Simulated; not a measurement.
# TaBiBr5: which structure is lowest

Aim: relax 2 candidate structures of TaBiBr5 by the same steps and rank them by energy.

Computed with an electronic-structure code (DFT PBE, scalar-relativistic, plane waves, PAW, unless a step's input says otherwise).

2 further runs of the same task are left out: 2 set aside as unsound or not needed.

### 1 Starting point

It takes space group P4/mmm (No. 123, tetragonal). The conventional cell has a = 4.950 Å, b = 4.950 Å, c = 8.003 Å, α = 90.00°, β = 90.00°, γ = 90.00°. Ta (site symmetry 4/mmm) has 12 Br at 3.46 to 3.50 Å in its first shell of neighbours. Around Bi (site symmetry 4/mmm) lie 8 Br at 2.94 Å. Br (site symmetry 4/mmm) has 8 Br at 3.46 Å and 4 Ta at 3.50 Å in its first shell of neighbours. 

As a file:

```xyz
7
Lattice="4.9501 0.0000 0.0000 0.0000 4.9501 0.0000 0.0000 0.0000 8.0030" Properties=species:S:1:pos:R:3 pbc="T T T"
Ta    0.0000    0.0000    0.0000
Bi    0.0000    0.0000    4.0015
Br    2.4750    2.4750    0.0000
Br    0.0000    2.4750    2.4161
Br    2.4750    0.0000    2.4161
Br    0.0000    2.4750    5.5869
Br    2.4750    0.0000    5.5869
```

This is candidate A: TbIn5Rh type (P4/mmm, No. 123).

### 2 Probe: one point at the start (candidate A)

Input file input.yaml:

```yaml
crystal:
  lattice:
    - [4.9500697766, 0.0, 0.0]
    - [0.0, 4.9500697766, 0.0]
    - [0.0, 0.0, 8.0029715062]
  atoms:
    - { symbol: Ta, position: [0.0, 0.0, 0.0] }
    - { symbol: Bi, position: [0.0, 0.0, 0.5] }
    - { symbol: Br, position: [0.5, 0.5, 0.0] }
    - { symbol: Br, position: [0.0, 0.5, 0.3019] }
    - { symbol: Br, position: [0.5, 0.0, 0.3019] }
    - { symbol: Br, position: [0.0, 0.5, 0.6981] }
    - { symbol: Br, position: [0.5, 0.0, 0.6981] }
basis:
  ecutwfc: 420
kpoints:
  mp_grid: { grid: [4, 4, 2] }
hamiltonian:
  xc: pbe
scf:
  occupations: { method: gaussian, width: 0.1 }
  lower_state_search: "off"
output:
  forces: true
  stress: true
  eigenvalues: true
```

The run is started by

```console
> dft run input.yaml --threads 1 --pin off --max-ram 2560MiB --backend cpu --events-out ev --progress --plain --runs-dir out
```

The log of the run, shortened:

```text
[...]
SCF converged after 9 iterations
Free energy (F): -36241.535663 eV
[...]
E sigma→0 (E₀):  -36241.516036 eV
Entropy (-TS):   -0.039254 eV (-5.608 meV/atom)
Fermi energy:    6.991802 eV
[...]
--- Forces (eV/Å), atoms counted from 1 ---
  atom   1  Ta    -0.00000000     0.00000000     0.00000000
  atom   2  Bi    -0.00000000    -0.00000000     0.00000000
  atom   3  Br     0.00000000     0.00000000     0.00000000
  atom   4  Br    -0.00000000     0.00000000    -1.33003676
  atom   5  Br     0.00000000     0.00000000    -1.33003676
  atom   6  Br    -0.00000000     0.00000000     1.33003676
  atom   7  Br     0.00000000     0.00000000     1.33003676
[...]
--- Stress (GPa, compression-positive) ---
       -1.441816       0.000000       0.000000
        0.000000      -1.441816       0.000000
        0.000000       0.000000       2.088392
  P = ⅓ Tr σ = -0.2651 GPa (-2.651 kbar)
--- Band table (eV; the first three rows and the last of 12) ---
[...]
```

Wall time 3.2 s (1 thread of Intel Xeon 6975P-C (Granite Rapids), shared host); peak memory 0.51 GiB.

From the probe: pressure -0.3 GPa, largest force 1.33 eV/Å, gap on this mesh none (metal). Stress or forces are large, so a loose relaxation on a coarse mesh comes first.

### 3 Rough relaxation on the coarse mesh (candidate A)

input.yaml, as its differences from that of step 2:

```diff
@@ -6,5 +6,5 @@
   atoms:
-    - { symbol: Ta, position: [0.0, 0.0, 0.0] }
+    - { symbol: Ta, position: [0.0, 0.0, 0.0], spin: 2.63 }
     - { symbol: Bi, position: [0.0, 0.0, 0.5] }
-    - { symbol: Br, position: [0.5, 0.5, 0.0] }
+    - { symbol: Br, position: [0.5, 0.5, 0.0], spin: -0.13 }
     - { symbol: Br, position: [0.0, 0.5, 0.3019] }
@@ -26 +26,9 @@
   eigenvalues: true
+  populations: true
+magnetization:
+  spin_polarized: true
+relax:
+  adjacent_minimum: "off"
+  f_tol: 0.04
+  max_steps: 70
+  cell: { stress_tol: 0.4 }
```

The run is started by

```console
> dft run input.yaml --threads 1 --pin off --max-ram 2560MiB --backend cpu --events-out ev --progress --plain --runs-dir out
```

The log of the run:

```text
Warning: RAYON_NUM_THREADS=1 ignored (pool sized by the plan → 1); use --threads N
Engine: dft, x86_64-unknown-linux-gnu
Pseudopotentials: kind: paw
Pseudopotential: Ta, paw, valence charge 13, recommended cutoff 420 eV (normal), Ta.paw
Pseudopotential: Bi, paw, valence charge 15, recommended cutoff 420 eV (normal), Bi.paw
Pseudopotential: Br, paw, valence charge 7, recommended cutoff 420 eV (normal), Br.paw
Functional definition: PBE
  parameter kappa = 0.804
  parameter beta = 0.06672455060314922
  exchange = pbe_x(kappa = kappa, mu = beta*pi^2/3)
  correlation = pbe_c(beta = beta)
Crystal: 7 atoms, lattice volume = 196.098 Å³
Basis set: ecut = 420 eV, 3847 PW (Γ), exchange–correlation on 72×72×108 points (8 copies of the dense FFT grid, shifted against one another)
Bands: 40, of which v1, the nominal top of the filled ones, is band 32 counted from 1 (31 counted from 0)
Symmetry: 16 space group operations
Space group: P4/mmm (ITA 123), of the structure as read, at distance tolerance 5.8e-5 Å
Magnetic group: BNS 123.339 (UNI 999), of the structure as read, at distance tolerance 5.8e-5 Å
k-points: 12 of 32
Non-local potential: Ta, projectors of the file, l = 0: 3, l = 1: 2, l = 2: 2, l = 3: 1
Non-local potential: Bi, projectors of the file, l = 0: 2, l = 1: 2, l = 2: 2, l = 3: 2
Non-local potential: Br, projectors of the file, l = 0: 2, l = 1: 2, l = 2: 2
PAW form: soft (Blöchl's): semilocal exchange-correlation on the pseudo side does not see the compensation charge
PAW one-centre angular grid: Ta, 590 points (default); XC on 64 Gauss nodes
PAW one-centre angular grid: Bi, 590 points (default); XC on 64 Gauss nodes
PAW one-centre angular grid: Br, 110 points (default); XC on 64 Gauss nodes
Initial density: superposition of atomic densities (chi_scale 0.1, normalization cell, long waves kept (reshape's long-wave potential 0.15 eV rms))
Starting moments: Σ|m| = 2.76 μB on 2 of 7 sites
Initial wavefunctions: pseudopotential atomic-orbital guess
Functional: x = pbe(κ = 0.804, μ = 0.2195149727645171), c = pbe(β = 0.06672455060314922)
SCF iter   1: F=—  HF=-36242.862594 eV  |F-HF|=—  |Δ(HF+E_count)|=         —  Δρ=2.85e-2 (↑2.48e-2 ↓2.85e-2)  dr2=1.15e1  dr2_m=6.35e-1  M=2.991 μB ∫|m|=3.571 μB  β_m=0.30  ethr=3.10e-3  ⟨swp⟩=9.4  Hψ=4611  notcnv=0
preconditioner: auto → Kerker (q_TF=auto, 2.258 Å⁻¹)  [metal: Δε(μ)=0.005 eV  Ē_g=7.492 eV  σ=0.100 eV  W_gap=0.03  n_scr=36 (ndim 8)  ℏωp=17.8 eV  f_vac=0.019  D(μ)=6.80/eV (n_scr^D=46)]
spin=Collinear: Kerker preconditioning applied to the charge; magnetization (m = ρ↑ − ρ↓) channel mixes plain (no charge-response kernel on spin).
SCF iter   2: F=—  HF=-36242.228594 eV  |F-HF|=—  |Δ(HF+E_count)|=   6.34e-1  Δρ=1.93e-2 (↑1.52e-2 ↓1.93e-2)  dr2=3.04e0  dr2_m=3.88e-1  M=2.906 μB ∫|m|=3.252 μB  β_m=0.30  ethr=3.10e-3  ⟨swp⟩=2.7  Hψ=1372  notcnv=0  defer=28
SCF iter   3: F=—  HF=-36242.062267 eV  |F-HF|=—  |Δ(HF+E_count)|=   1.66e-1  Δρ=1.29e-2 (↑1.27e-2 ↓1.29e-2)  dr2=8.87e-1  dr2_m=2.51e-1  M=2.709 μB ∫|m|=3.039 μB  β_m=0.30  ethr=3.10e-3  ⟨swp⟩=2.0  Hψ=1065  notcnv=0  defer=28
SCF iter   4: F=—  HF=-36241.977085 eV  |F-HF|=—  |Δ(HF+E_count)|=   8.52e-2  Δρ=1.07e-2 (↑1.07e-2 ↓8.29e-3)  dr2=1.14e-1  dr2_m=1.53e-1  M=2.634 μB ∫|m|=2.988 μB  β_m=0.30  ethr=1.41e-3  ⟨swp⟩=3.0  Hψ=1387  notcnv=0  defer=17
SCF iter   5: F=—  HF=-36241.999000 eV  |F-HF|=—  |Δ(HF+E_count)|=   2.19e-2  Δρ=6.58e-3 (↑6.58e-3 ↓6.26e-3)  dr2=2.85e-2  dr2_m=6.95e-2  M=2.691 μB ∫|m|=3.124 μB  β_m=0.30  ethr=1.82e-4  ⟨swp⟩=2.2  Hψ=1604  notcnv=0  defer=18
SCF iter   6: F=—  HF=-36242.021095 eV  |F-HF|=—  |Δ(HF+E_count)|=   2.21e-2  Δρ=4.62e-3 (↑4.42e-3 ↓4.62e-3)  dr2=1.05e-2  dr2_m=3.59e-2  M=2.744 μB ∫|m|=3.185 μB  β_m=1.00  ethr=4.52e-5  ⟨swp⟩=2.1  Hψ=1571  notcnv=0  defer=17
SCF iter   7: F=—  HF=-36242.059912 eV  |F-HF|=—  |Δ(HF+E_count)|=   3.88e-2  Δρ=1.68e-3 (↑1.68e-3 ↓9.37e-4)  dr2=6.79e-3  dr2_m=2.18e-3  M=2.853 μB ∫|m|=3.330 μB  β_m=1.00  ethr=1.66e-5  ⟨swp⟩=2.0  Hψ=1811  notcnv=0  defer=17
SCF iter   8: F=—  HF=-36242.067891 eV  |F-HF|=—  |Δ(HF+E_count)|=   7.98e-3  Δρ=1.24e-3 (↑1.24e-3 ↓5.14e-4)  dr2=1.35e-2  dr2_m=4.99e-4  M=2.862 μB ∫|m|=3.334 μB  β_m=0.30  ethr=1.08e-5  ⟨swp⟩=2.1  Hψ=1797  notcnv=0  defer=17
SCF iter   9: F=—  HF=-36242.066731 eV  |F-HF|=—  |Δ(HF+E_count)|=   1.16e-3  Δρ=3.98e-4 (↑3.98e-4 ↓3.03e-4)  dr2=6.97e-4  dr2_m=1.30e-4  M=2.869 μB ∫|m|=3.360 μB  β_m=1.00  ethr=1.08e-5  ⟨swp⟩=1.6  Hψ=1001  notcnv=0  defer=17
SCF iter  10: F=—  HF=-36242.067240 eV  |F-HF|=—  |Δ(HF+E_count)|=   5.09e-4  Δρ=2.34e-4 (↑2.34e-4 ↓1.56e-4)  dr2=1.61e-4  dr2_m=3.64e-5  M=2.872 μB ∫|m|=3.379 μB  β_m=1.00  ethr=1.11e-6  ⟨swp⟩=2.0  Hψ=1493  notcnv=0  defer=17
SCF iter  11: F=—  HF=-36242.067441 eV  |F-HF|=—  |Δ(HF+E_count)|=   2.02e-4  Δρ=6.58e-5 (↑6.24e-5 ↓6.58e-5)  dr2=3.26e-5  dr2_m=1.42e-6  M=2.872 μB ∫|m|=3.382 μB  β_m=1.00  ethr=2.56e-7  ⟨swp⟩=2.0  Hψ=1604  notcnv=0  defer=17
SCF iter  12: F=—  HF=-36242.067587 eV  |F-HF|=—  |Δ(HF+E_count)|=   1.46e-4  Δρ=5.55e-5 (↑5.55e-5 ↓3.92e-5)  dr2=2.38e-5  dr2_m=7.48e-7  M=2.872 μB ∫|m|=3.381 μB  β_m=0.30  ethr=5.18e-8  ⟨swp⟩=2.0  Hψ=1483  notcnv=0  defer=17
Mixer restart at iter 12: flushing history
spin-set hold released at iteration 12 (site moments contracting): the magnetisation degrees of freedom join the quasi-Newton model from the next iteration; the mixer history was flushed
SCF iter  13: F=—  HF=-36242.067604 eV  |F-HF|=—  |Δ(HF+E_count)|=   1.67e-5  Δρ=3.48e-5 (↑3.48e-5 ↓3.06e-5)  dr2=1.15e-5  dr2_m=2.44e-7  M=2.872 μB ∫|m|=3.381 μB  β_m=0.64  ethr=3.78e-8  ⟨swp⟩=1.0  Hψ=943  notcnv=0  defer=17
SCF iter  14: F=—  HF=-36242.067626 eV  |F-HF|=—  |Δ(HF+E_count)|=   2.20e-5  Δρ=1.44e-5 (↑1.44e-5 ↓1.00e-5)  dr2=2.49e-6  dr2_m=5.66e-8  M=2.873 μB ∫|m|=3.382 μB  β_m=0.77  ethr=1.83e-8  ⟨swp⟩=2.0  Hψ=1640  notcnv=0  defer=17
SCF iter  15: F=—  HF=-36242.067628 eV  |F-HF|=—  |Δ(HF+E_count)|=   2.22e-6  Δρ=9.10e-6 (↑9.10e-6 ↓6.19e-6)  dr2=1.35e-6  dr2_m=1.95e-8  M=2.873 μB ∫|m|=3.382 μB  β_m=0.89  ethr=3.96e-9  ⟨swp⟩=2.0  Hψ=1167  notcnv=0  defer=17
SCF iter  16: F=—  HF=-36242.067630 eV  |F-HF|=—  |Δ(HF+E_count)|=   1.40e-6  Δρ=2.61e-6 (↑2.61e-6 ↓1.97e-6)  dr2=1.07e-7  dr2_m=2.92e-9  M=2.873 μB ∫|m|=3.382 μB  β_m=0.94  ethr=2.14e-9  ⟨swp⟩=2.0  Hψ=1415  notcnv=0  defer=17
SCF iter  17: F=-36242.067630 eV  HF=-36242.067630 eV  |F-HF|=1.60e-8  |Δ(HF+E_count)|=   1.98e-8  Δρ=1.73e-6 (↑1.73e-6 ↓8.58e-7)  dr2=3.39e-8  dr2_m=9.73e-10  M=2.873 μB ∫|m|=3.382 μB  ethr=1.59e-10  ⟨swp⟩=10.2  Hψ=3724  notcnv=0
SCF 1 converged in 17 iterations: F = -36242.067630 eV  dr2 = 3.39e-8
relax step   1: F+E_penalty+E_count = -36242.06762978 eV  Δ(F+E_penalty+E_count) = +0.000e0 eV  max|allowed force component| = 1.103e0 eV/Å  Δτ_max = 0.0000 Å  P = +1.244 GPa  Ω = 196.098 Å³  (17 SCF iters, dr2 threshold 1.00e-7 eV, accepted)
[... 20 lines left out ...]
relax step   2: F+E_penalty+E_count = -36242.54470481 eV  Δ(F+E_penalty+E_count) = -4.771e-1 eV  max|allowed force component| = 2.800e-2 eV/Å  Δτ_max = 0.1948 Å  P = -1.332 GPa  Ω = 198.759 Å³  energy of the carried Pulay correction = -3.645e-4 eV  (9 SCF iters, dr2 threshold 7.00e-7 eV, accepted)
[... 13 lines left out ...]
relax step   3: F+E_penalty+E_count = -36242.57163246 eV  Δ(F+E_penalty+E_count) = -2.693e-2 eV  max|allowed force component| = 1.043e-2 eV/Å  Δτ_max = 0.0041 Å  P = -0.440 GPa  Ω = 194.188 Å³  energy of the carried Pulay correction = +2.648e-4 eV  (7 SCF iters, dr2 threshold 7.00e-7 eV, accepted)
[... 12 lines left out ...]
relax step   4: F+E_penalty+E_count = -36242.57476242 eV  Δ(F+E_penalty+E_count) = -3.130e-3 eV  max|allowed force component| = 4.059e-3 eV/Å  Δτ_max = 0.0023 Å  P = +0.012 GPa  Ω = 192.045 Å³  energy of the carried Pulay correction = +5.650e-4 eV  (6 SCF iters, dr2 threshold 5.00e-7 eV, accepted)
[... 12 lines left out ...]
relax step   5: F+E_penalty+E_count = -36242.57424869 eV  Δ(F+E_penalty+E_count) = +5.137e-4 eV  max|allowed force component| = 3.865e-3 eV/Å  Δτ_max = 0.0000 Å  P = +0.011 GPa  Ω = 192.045 Å³  stress off target by 4.48e-2 GPa  SCF on the basis re-selected at this cell (its energy is not comparable with the rows above)  (6 SCF iters)
basis re-selected at this cell: Δ(F+E_penalty+E_count) = +5.137e-4 eV, ΔP = -0.001 GPa vs the last step (what re-selecting the basis moved, of the pressure what is left beyond the Pulay correction that the steps carried, after the strain that the cell walked since its last selection, with what the two solves' SCF thresholds leave and, on support functions, any second-order correction that the steps lacked; it is no measure of the basis error at this ecutwfc). The dense FFT grid was sized anew with the basis: this SCF ran on 36×36×60 points, the steps before it on 36×36×54, so part of this shift can come from that change (see relax.cell in the input reference). This SCF's stress stands 4.48e-2 GPa from its target on what of the cell is left free (relax.cell.stress_tol is 4.00e-1 GPa) and its largest allowed force component is 3.86e-3 eV/Å (relax.f_tol is 4.00e-2 eV/Å): within both
SCF converged after 6 iterations
Magnetization: 2.7787 μB (32.8893 up, 30.1107 down)
Absolute magnetization: 3.2321 μB (∫|ρ↑−ρ↓|, with the PAW one-centre terms)
Spin contamination: 0.0824 ħ² per cell (⟨S²⟩ above its minimum at these occupations)
Per-site moments (μB) at R_I (Å): [(2.152696346305437, 1.3703189793303392), (0.14460789362937285, 1.2519795668775864), (-0.0933762071758708, 1.3703189793303392), (-0.02317222731781081, 1.2519795668775864), (-0.0231722273178108, 1.2519795668775864), (-0.02317222731781079, 1.2519795668775866), (-0.023172227317810715, 1.2519795668775866)]
Free energy (F): -36242.574249 eV
Harris-Foulkes:  -36242.574249 eV  (|F-HF|=1.01e-9)
Internal energy: -36242.554884 eV  (E = F + TS)
E sigma→0 (E₀):  -36242.564566 eV
Entropy (-TS):   -0.019364 eV (-2.766 meV/atom)
Fermi energy:    7.358649 eV
--- Per-component energies (eV) ---
  E_band       = -403.467484
  E_kinetic    = 1328.486238
  E_local      = -3580.066415  (includes V_loc(G=0)·N_el)
  E_nonlocal   = 927.772547
  E_hartree    = 1117.843360
  E_xc         = -1686.512745
  E_vxc        = -858.819584  (∫ρ·V_xc dr)
  E_paw        = -30292.646348  (= ΣΔE_a)
  E_vpaw       = -456.526367  (= ΣTr[D̂ρ^β])
  E_aug_tail   = -0.000264  (compensation charges beyond the density's cutoff)
  E_ewald      = -4057.431256
  E_smearing   = -0.019364  (= −TS)
  E_closure    = 0.000000  (closes the sum)
  Σ components = -36242.574249   (vs F -36242.574249, Δ=0.00e0)
--- Forces (eV/Å), atoms counted from 1 ---
  atom   1  Ta    -0.00000000    -0.00000000     0.00000000
  atom   2  Bi    -0.00000000    -0.00000000     0.00000000
  atom   3  Br    -0.00000000     0.00000000     0.00000000
  atom   4  Br     0.00000000     0.00000000    -0.00386483
  atom   5  Br     0.00000000     0.00000000    -0.00386483
  atom   6  Br     0.00000000     0.00000000     0.00386483
  atom   7  Br     0.00000000     0.00000000     0.00386483
  max |Σ_I F_I| component: 1.39e-17 eV/Å
--- Stress (GPa, compression-positive) ---
        0.038391       0.000000       0.000000
        0.000000       0.038391       0.000000
        0.000000       0.000000      -0.044757
  P = ⅓ Tr σ = 0.0107 GPa (0.107 kbar)
--- Band table (eV; the first three rows and the last of 24) ---
  k-point 0 ↑: bands = ["-62.5145", "-29.0870", "-29.0776", "-29.0776", "-16.7593", "-16.7449", "-16.7280", "-16.7280", "-16.7205", "-8.8112", "-8.1944", "-7.3230", "-7.1901", "-6.9434", "-3.5803", "2.0323", "2.0323", "2.8926", "2.8926", "2.9909", "3.1203", "3.4181", "4.3501", "4.3501", "5.0946", "5.7288", "5.7288", "5.9904", "6.0087", "6.0087", "6.2932", "6.7801", "6.8998", "7.0537", "7.5059", "7.5059", "7.6971", "8.4294", "8.4294", "12.2818"]
[... 3 lines left out ...]
--- Relaxed structure (4 steps of the walk, 4 accepted, 1 SCFs on fresh bases) ---
  F+E_penalty+E_count = -36242.57424869 eV   max|allowed force component| = 3.865e-3 eV/Å   (the final SCF, on the basis selected at the relaxed cell)
  cell:  # Å, volume = 192.0450 Å³
    - [4.823449136771185, 4.922832855012362e-34, 0.0]
    - [4.922832855012362e-34, 4.823449136771185, 0.0]
    - [0.0, 0.0, 8.254439062412509]
  atoms:
    - { symbol: Ta, position: [-3.072186662143938e-36, -2.1711566516918283e-37, 5.18675526603748e-19] }
    - { symbol: Bi, position: [-1.431877811790761e-35, 3.430427509673089e-36, 0.5] }
    - { symbol: Br, position: [0.5, 0.5, 5.18675526603748e-19] }
    - { symbol: Br, position: [-2.6162437652886476e-36, 0.5, 0.2767663101293471] }
    - { symbol: Br, position: [0.5, -2.171156651691858e-37, 0.2767663101293471] }
    - { symbol: Br, position: [-1.2419016047677257e-35, 0.5, 0.7232336898706531] }
    - { symbol: Br, position: [0.5, 9.987320597782418e-37, 0.7232336898706531] }
--- Löwdin populations: 7 sites ---
  site symbol       q [e]    m [muB]
     0     Ta     12.1836     2.6806
     1     Bi     14.2185     0.2751
     2     Br      7.3294    -0.1128
     3     Br      7.2376    -0.0310
     4     Br      7.2376    -0.0310
     5     Br      7.2376    -0.0310
     6     Br      7.2376    -0.0310
  spilling = 0.005052 (of n_electrons = 63.000000)
```

It took 35 s on 1 thread of Intel Xeon 6975P-C (Granite Rapids), shared host; peak memory 0.62 GiB.

Step by step:

| step | E - E(step 1) (eV/cell) | largest force component (eV/Å) | pressure (GPa) | volume (Å³) |
| --- | --- | --- | --- | --- |
| 1 | 0.0000 | 1.1026 | 1.24 | 196.10 |
| 2 | -0.4771 | 0.0280 | -1.33 | 198.76 |
| 3 | -0.5040 | 0.0104 | -0.44 | 194.19 |
| 4 | -0.5071 | 0.0041 | 0.01 | 192.04 |
| 5 | -0.5066 | 0.0039 | 0.01 | 192.04 |

Step 1 is the start. Step 5 repeats the geometry before it on a plane-wave basis chosen anew for that cell, so its energy need not be comparable with the rows above.

|  | before | after | change |
| --- | --- | --- | --- |
| a (Å) | 4.950 | 4.823 | -2.6 % |
| b (Å) | 4.950 | 4.823 | -2.6 % |
| c (Å) | 8.003 | 8.254 | +3.1 % |
| volume (Å³/atom) | 28.01 | 27.43 | -2.1 % |
| shortest distance (Å) | 2.939 | 3.035 | +3.3 % |
| space group (0.01 Å) | P4/mmm | P4/mmm | same |

Forces and stress were held to the start's 16 operations: a distortion of lower symmetry was not tested.

Per atom:

| atom | moment in the atom's sphere (μB) | Löwdin electrons |
| --- | --- | --- |
| Ta1 | 2.15 | 12.18 |
| Bi2 | 0.14 | 14.22 |
| Br3 | -0.09 | 7.33 |
| Br4 | -0.02 | 7.24 |
| Br5 | -0.02 | 7.24 |
| Br6 | -0.02 | 7.24 |
| Br7 | -0.02 | 7.24 |

The Löwdin counts miss 0.32 of the 63 electrons, which the atomic orbitals do not span, so they are no charges.

(Part 1 of 3 ends here.)
